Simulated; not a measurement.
# PbSe: levels at named points

Aim: the band edges of PbSe at several levels of theory, all at one geometry, and what each level costs.

Program: an electronic-structure code. Level of theory: DFT PBE+D3(BJ), scalar-relativistic, plane waves, PAW. These are calculated values, not measurements.

That is the level of the relaxation; later steps name their own.

## (1) The system as given

Symmetry: Pnma, No. 62, orthorhombic system. Conventional cell: a = 12.219 Å, b = 4.323 Å, c = 4.925 Å, α = 90.00°, β = 90.00°, γ = 90.00°. Pb (site symmetry m) has 3 Se at 2.90 Å as nearest neighbours. Around Se (site symmetry m) lie 3 Pb at 2.90 Å.

Coordinates:

```
Pb Se
1.0
    12.21945    0.00000    0.00000
     0.00000    4.32258    0.00000
     0.00000    0.00000    4.92458
Pb Se
4 4
Direct
  0.61879 0.75000 0.37655
  0.88121 0.25000 0.87655
  0.38121 0.25000 0.62345
  0.11879 0.75000 0.12345
  0.14855 0.25000 0.50918
  0.64855 0.25000 0.99082
  0.35145 0.75000 0.00918
  0.85145 0.75000 0.49082
```

## (2) A first look at the start

input.yaml

```yaml
crystal:
  lattice:
    - [12.21945253, 0.0, 0.0]
    - [0.0, 4.32257765, 0.0]
    - [0.0, 0.0, 4.92457626]
  atoms:
    - { symbol: Pb, position: [0.61878685, 0.75, 0.3765543] }
    - { symbol: Pb, position: [0.88121315, 0.25, 0.8765543] }
    - { symbol: Pb, position: [0.38121315, 0.25, 0.6234457] }
    - { symbol: Pb, position: [0.11878685, 0.75, 0.1234457] }
    - { symbol: Se, position: [0.14855303, 0.25, 0.5091818] }
    - { symbol: Se, position: [0.64855303, 0.25, 0.9908182] }
    - { symbol: Se, position: [0.35144697, 0.75, 0.0091818] }
    - { symbol: Se, position: [0.85144697, 0.75, 0.4908182] }
basis:
  ecutwfc: 420
kpoints:
  mp_grid: { grid: [2, 4, 4] }
hamiltonian:
  xc: pbe
  dispersion: d3bj
scf:
  occupations: { method: gaussian, width: 0.1 }
output:
  forces: true
  stress: true
  eigenvalues: true
```

Started as:

```sh
$ dft run input.yaml --threads 4 --pin off --max-ram 10240MiB --backend cpu --events-out ev --progress --plain --runs-dir out
```

The log of the run (excerpt; [...] marks lines left out):

```text
[...]
SCF converged after 7 iterations
Free energy (F): -69508.568894 eV
[...]
E sigma→0 (E₀):  -69508.568894 eV
Fermi energy:    7.315783 eV
[...]
--- Forces (eV/Å), atoms counted from 1 ---
  atom   1  Pb     0.32487104     0.00000000    -0.11092417
  atom   2  Pb    -0.32487104     0.00000000    -0.11092417
  atom   3  Pb    -0.32487104     0.00000000     0.11092417
  atom   4  Pb     0.32487104     0.00000000     0.11092417
  atom   5  Se    -0.05934727     0.00000000     0.05862927
  atom   6  Se    -0.05934727     0.00000000    -0.05862927
  atom   7  Se     0.05934727     0.00000000     0.05862927
  atom   8  Se     0.05934727     0.00000000    -0.05862927
[...]
--- Stress (GPa, compression-positive) ---
       -1.120617       0.000000       0.000000
        0.000000      -0.858658       0.000000
        0.000000       0.000000      -2.630287
  P = ⅓ Tr σ = -1.5365 GPa (-15.365 kbar)
--- Band table (eV; the first three rows and the last of 18) ---
[...]
```

It took 19 s on 4 threads of Intel Xeon at 2.50GHz (Skylake/Cascade Lake), shared host; peak memory 0.9 GiB.

The probe gives pressure -1.5 GPa, largest force 0.34 eV/Å, gap on this mesh 1.31 eV. The gap decides the next run's mesh: 4×6×6 points and a smearing of 0.02 eV.

(Continued in part 2 of 4.)
